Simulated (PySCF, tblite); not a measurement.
# Si4H9O5+, a cluster model of a defect (silica 4-ring): infrared bands, NMR shifts and electronic excitations, part 2 of 2

tblite 0.8.0 and PySCF 2.14.0. Atoms count from 0, parts from 1. The steps go on from the part before.

### Step 5. Shielding tensors: LC-wPBE/pcSseg-0 in cyclohexane

Job settings and geometry (Å):

```
{"job": {"kind": "nmr", "xc": "LC-wPBE", "basis": "pcSseg-0", "pop": false, "solvent": "cyclohexane"}, "charge": 1, "multiplicity": 1}
O     -0.257386     1.624095     0.114307
Si     0.596475     1.607386     1.567521
O      1.409731     0.227888     1.612836
Si     1.814755    -1.337664     1.368387
O      0.707439    -2.001702     0.364603
Si    -0.591039    -2.176808    -0.557314
O     -0.970339    -0.650258    -1.163323
Si    -0.393018     0.816538    -1.234530
O     -1.882487     1.671687    -1.924353
H     -0.472652     1.630630     2.549675
H      1.539887     2.696856     1.421241
H      1.670096    -2.007866     2.645747
H      3.064446    -1.317311     0.630272
H     -1.767791    -2.492966     0.232380
H     -0.223805    -2.930399    -1.738467
H      0.567243     1.094769    -2.265910
H     -2.194242     2.445721    -1.432312
H     -2.617315     1.099404    -2.190760
```

With the program's defaults for keys left out, this is: GIAO LC-wPBE/pcSseg-0 NMR shielding, non-relativistic, IEF-PCM cyclohexane.

What it wrote:

```text
coarse grid: 17512 points
cycle   1  E = -1536.4581484412  dE =  1.846e+00  |g| = 1.309e+00  |ddm| = 4.345e+00
cycle   2  E = -1536.5070159854  dE = -4.887e-02  |g| = 1.251e+00  |ddm| = 1.971e+00
cycle   3  E = -1536.7609270087  dE = -2.539e-01  |g| = 7.490e-02  |ddm| = 9.958e-01
cycle   4  E = -1536.7622373540  dE = -1.310e-03  |g| = 2.642e-02  |ddm| = 1.091e-01
cycle   5  E = -1536.7623411570  dE = -1.038e-04  |g| = 9.598e-03  |ddm| = 2.739e-02
cycle   6  E = -1536.7623598259  dE = -1.867e-05  |g| = 9.910e-04  |ddm| = 8.262e-03
cycle   7  E = -1536.7623604266  dE = -6.007e-07  |g| = 1.472e-04  |ddm| = 3.424e-03
final grid: 152096 points
cycle   8  E = -1536.8281685144  dE = -7.666e-05  |g| = 3.163e-03  |ddm| = 2.600e-02
cycle   9  E = -1536.8281703398  dE = -1.825e-06  |g| = 1.714e-03  |ddm| = 4.265e-03
cycle  10  E = -1536.8281707597  dE = -4.199e-07  |g| = 6.503e-04  |ddm| = 1.552e-03
cycle  11  E = -1536.8281708371  dE = -7.741e-08  |g| = 9.095e-05  |ddm| = 5.857e-04
cycle  12  E = -1536.8281708312  dE =  5.960e-09  |g| = 3.169e-05  |ddm| = 1.559e-04
cycle  13  E = -1536.8281708314  dE = -1.937e-10  |g| = 8.855e-06  |ddm| = 3.281e-05
converged SCF energy = -1536.8281708314

GIAO shielding tensors (ppm)
atom      isotropic    diamagn.    paramagn.     s11        s22        s33       span
  0 O      277.139     415.893    -138.755    202.620    266.768    362.027    159.407
  1 Si     402.125     876.648    -474.524    382.532    409.043    414.799     32.267
  2 O      301.111     415.285    -114.175    219.957    238.329    445.046    225.089
  3 Si     410.744     876.387    -465.644    395.824    416.707    419.700     23.876
  4 O      301.154     415.285    -114.132    219.983    238.274    445.204    225.221
  5 Si     402.139     876.646    -474.508    382.521    409.099    414.796     32.275
  6 O      277.143     415.894    -138.750    202.684    266.751    361.994    159.310
  7 Si     404.913     877.591    -472.678    355.231    428.979    430.528     75.297
  8 O      304.814     399.033     -94.219    239.415    335.530    339.496    100.081
  9 H       27.220      29.803      -2.583     22.741     24.813     34.105     11.364
 10 H       27.186      29.379      -2.194     22.363     24.744     34.450     12.087
 11 H       27.304      29.099      -1.794     22.545     24.729     34.639     12.094
 12 H       27.332      29.477      -2.145     23.048     24.718     34.229     11.182
 13 H       27.220      29.801      -2.581     22.739     24.812     34.108     11.369
 14 H       27.189      29.382      -2.194     22.366     24.749     34.451     12.085
 15 H       27.295      30.139      -2.844     22.633     24.026     35.226     12.593
 16 H       28.598      27.717       0.881     20.274     23.958     41.561     21.287
 17 H       28.605      27.721       0.884     20.286     23.955     41.575     21.289
```

Wall time 23 s (1 thread of Arm Neoverse V1, shared host); peak memory 0.79 GiB.

In short: σ O0 277.1, O2 301.1, O8 304.8, Si1 402.1, H10 27.19, H9 27.22 ppm (means over like atoms).

### Step 6. Excited states and response: LC-wPBE/6-31G

The job, as its differences from that of step 5:

```diff
@@ -1,2 +1,2 @@
-{"job": {"kind": "nmr", "xc": "LC-wPBE", "basis": "pcSseg-0", "pop": false, "solvent": "cyclohexane"}, "charge": 1, "multiplicity": 1}
+{"job": {"kind": "uv", "xc": "LC-wPBE", "basis": "6-31G", "nstates": 10, "ntriplets": 4, "tda": true, "scf": {"diis": false, "max_cycle": 100}}, "charge": 1, "multiplicity": 1}
 O     -0.257386     1.624095     0.114307
```

Method: TDA LC-wPBE/6-31G, vertical, gas phase, core orbitals frozen in the response.

What it wrote:

```text
final grid: 152096 points
cycle   1  E = -1538.2418066392  dE =  2.236e+00  |g| = 1.302e+00  |ddm| = 4.028e+00
cycle   2  E = -1538.2710252311  dE = -2.922e-02  |g| = 1.327e+00  |ddm| = 1.933e+00
cycle   3  E = -1538.2590412165  dE =  1.198e-02  |g| = 1.370e+00  |ddm| = 1.724e+00
cycle   4  E = -1538.1977593994  dE =  6.128e-02  |g| = 1.469e+00  |ddm| = 1.872e+00
cycle   5  E = -1538.1792774218  dE =  1.848e-02  |g| = 1.527e+00  |ddm| = 1.957e+00
cycle   6  E = -1538.0922612056  dE =  8.702e-02  |g| = 1.651e+00  |ddm| = 2.101e+00
cycle   7  E = -1538.0683747228  dE =  2.389e-02  |g| = 1.720e+00  |ddm| = 2.211e+00
cycle   8  E = -1537.9428781933  dE =  1.255e-01  |g| = 1.877e+00  |ddm| = 2.390e+00
cycle   9  E = -1537.9124943420  dE =  3.038e-02  |g| = 1.958e+00  |ddm| = 2.525e+00
cycle  10  E = -1537.7264062521  dE =  1.861e-01  |g| = 2.159e+00  |ddm| = 2.755e+00
[... 80 cycles left out ...]
cycle  91  E = -1210.3487506250  dE = -8.564e+01  |g| = 6.242e+00  |ddm| = 1.204e+02
cycle  92  E = -1124.7066675525  dE =  8.564e+01  |g| = 9.034e+00  |ddm| = 1.204e+02
cycle  93  E = -1210.3487506250  dE = -8.564e+01  |g| = 6.242e+00  |ddm| = 1.204e+02
cycle  94  E = -1124.7066675525  dE =  8.564e+01  |g| = 9.034e+00  |ddm| = 1.204e+02
cycle  95  E = -1210.3487506250  dE = -8.564e+01  |g| = 6.242e+00  |ddm| = 1.204e+02
cycle  96  E = -1124.7066675525  dE =  8.564e+01  |g| = 9.034e+00  |ddm| = 1.204e+02
cycle  97  E = -1210.3487506251  dE = -8.564e+01  |g| = 6.242e+00  |ddm| = 1.204e+02
cycle  98  E = -1124.7066675525  dE =  8.564e+01  |g| = 9.034e+00  |ddm| = 1.204e+02
cycle  99  E = -1210.3487506250  dE = -8.564e+01  |g| = 6.242e+00  |ddm| = 1.204e+02
cycle 100  E = -1124.7066675525  dE =  8.564e+01  |g| = 9.034e+00  |ddm| = 1.204e+02
SCF not converged, last energy = -1124.7066675525
```

Run time: 3.5 min. Hardware: 1 thread of Arm Neoverse V1, shared host; peak memory 0.61 GiB.

Diagnosis: The SCF swings between two densities 85.64 Eh apart: plain iteration without DIIS overshoots. The remedy is to turn DIIS on. Numbers printed on the way are no properties of the molecule.

### Step 7. Run by run: NMR shifts

Isotropic shieldings (ppm) of some atoms, chosen among heavy atoms and hydrogens apart, means over like atoms, with basis size and wall time:

| run | H16 | H15 | O0 | O2 | O8 | Si1 | Si3 | functions | time |
| --- | --- | --- | --- | --- | --- | --- | --- | --- | --- |
| PBE0/pcSseg-1 | 26.12 | 26.34 | 217.5 | 239.0 | 269.9 | 386.0 | 391.9 | 226 | 64 s |
| LC-wPBE/pcSseg-0 in cyclohexane | 28.60 | 27.30 | 277.1 | 301.1 | 304.8 | 402.1 | 410.7 | 115 | 23 s |

### Step 8. What came out

This closing draws on all 2 parts.

```
                                                                quantity                                              value
                               strongest single infrared mode (GFN2-xTB)                                          1166 cm⁻¹
  ¹H shifts against TMS (PBE0/pcSseg-1, means over atoms taken as alike)             5.60, 5.41, 5.38, 5.37, 5.35, 5.29 ppm
 ¹⁷O shifts against H2O (PBE0/pcSseg-1, means over atoms taken as alike)                              118.6, 97.0, 66.2 ppm
²⁹Si shifts against TMS (PBE0/pcSseg-1, means over atoms taken as alike)                            -36.8, -42.7, -56.7 ppm
                                            range of the shielding of O2                                 239.0 to 301.1 ppm
                                                                    runs  5, of which 1 failed and 0 ended on unsound input
```

**Reading.** No mode is imaginary at GFN2-xTB; the softest lies at 30 cm⁻¹. At PBE0/pcSseg-1: The widest tensor belongs to O2, O4: span 165 ppm, with a paramagnetic part of -165 ppm. At PBE0/pcSseg-1, counted by nearest atom on the grid, the HOMO lies on H11, H12 about 21 % each; O2, O4 about 16 % each, the LUMO on H16, H17 about 32 % each; O8 14 %. In ppm, O2 (with its like atoms) moves most: its shielding spreads over 62.1 ppm, from 239.0 (PBE0/pcSseg-1) to 301.1 (LC-wPBE/pcSseg-0 in cyclohexane). A capped cluster stands for the solid here, so long-range fields and strain are missing, and bands or shifts of the capping hydrogens have no counterpart in it.
